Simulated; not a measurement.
ZrAs:

```
CELL_PARAMETERS angstrom
2.94855 0.00000 0.00000
-1.47428 2.55352 0.00000
0.00000 0.00000 5.81008
ATOMIC_POSITIONS crystal
Zr 0.00000 0.00000 0.38863
As 0.00000 0.00000 0.98608
```

The cell was built by a generator and needn't be a form met in nature.

| Quantity | Value |
| --- | --- |
| Program | unnamed code |
| Task | relaxation of cell and atoms |
| Functional | PBE |
| Potentials or basis | built-in PAW |
| Cutoff | 420 eV (not typed: the program's choice for these potentials) |
| k mesh | 10 × 10 × 5 |
| Occupations | fermi-dirac, width 0.05 eV |
| Spin | no spin polarisation |

At the start: volume 21.87 Å³/atom.

Task: Where does the relaxation end?

Result: It ends after 7 steps and the volume is 22.57 Å³/atom (+3.2 %); space group P6/mmm (No. 191, to 0.05 Å).

The path:
| step | energy change (eV) | largest force (eV/Å) | volume (Å³) |
| --- | --- | --- | --- |
| 1 | 0.0000 | 4.9137 | 43.75 |
| 2 | -1.0164 | 0.9362 | 45.54 |
| 3 | -1.2077 | 0.0694 | 44.26 |
| 4 | -1.2156 | 0.0934 | 45.41 |
| 5 | -1.2163 | 0.0043 | 45.28 |
| 6 | -1.2165 | 0.0000 | 45.14 |
| 7 | -1.2170 | 0.0000 | 45.14 |

Final structure:
```
Zr As
1.0
     3.10847    0.00000    0.00000
    -1.55423    2.69201    0.00000
     0.00000    0.00000    5.39405
Zr As
1 1
Direct
  0.00000 0.00000 0.43736
  0.00000 0.00000 0.93736
```

Run time: the PBE cell relaxation behind this (2 atoms in its input) took 18 s on 2 threads of Arm Neoverse V1, with a peak memory of 0.37 GiB. Launch command: `dft run input.yaml --threads 2 --pin off --max-ram 5632MiB --backend cpu --events-out ev --progress --plain --runs-dir out`. The host was shared, and the program was a development build.
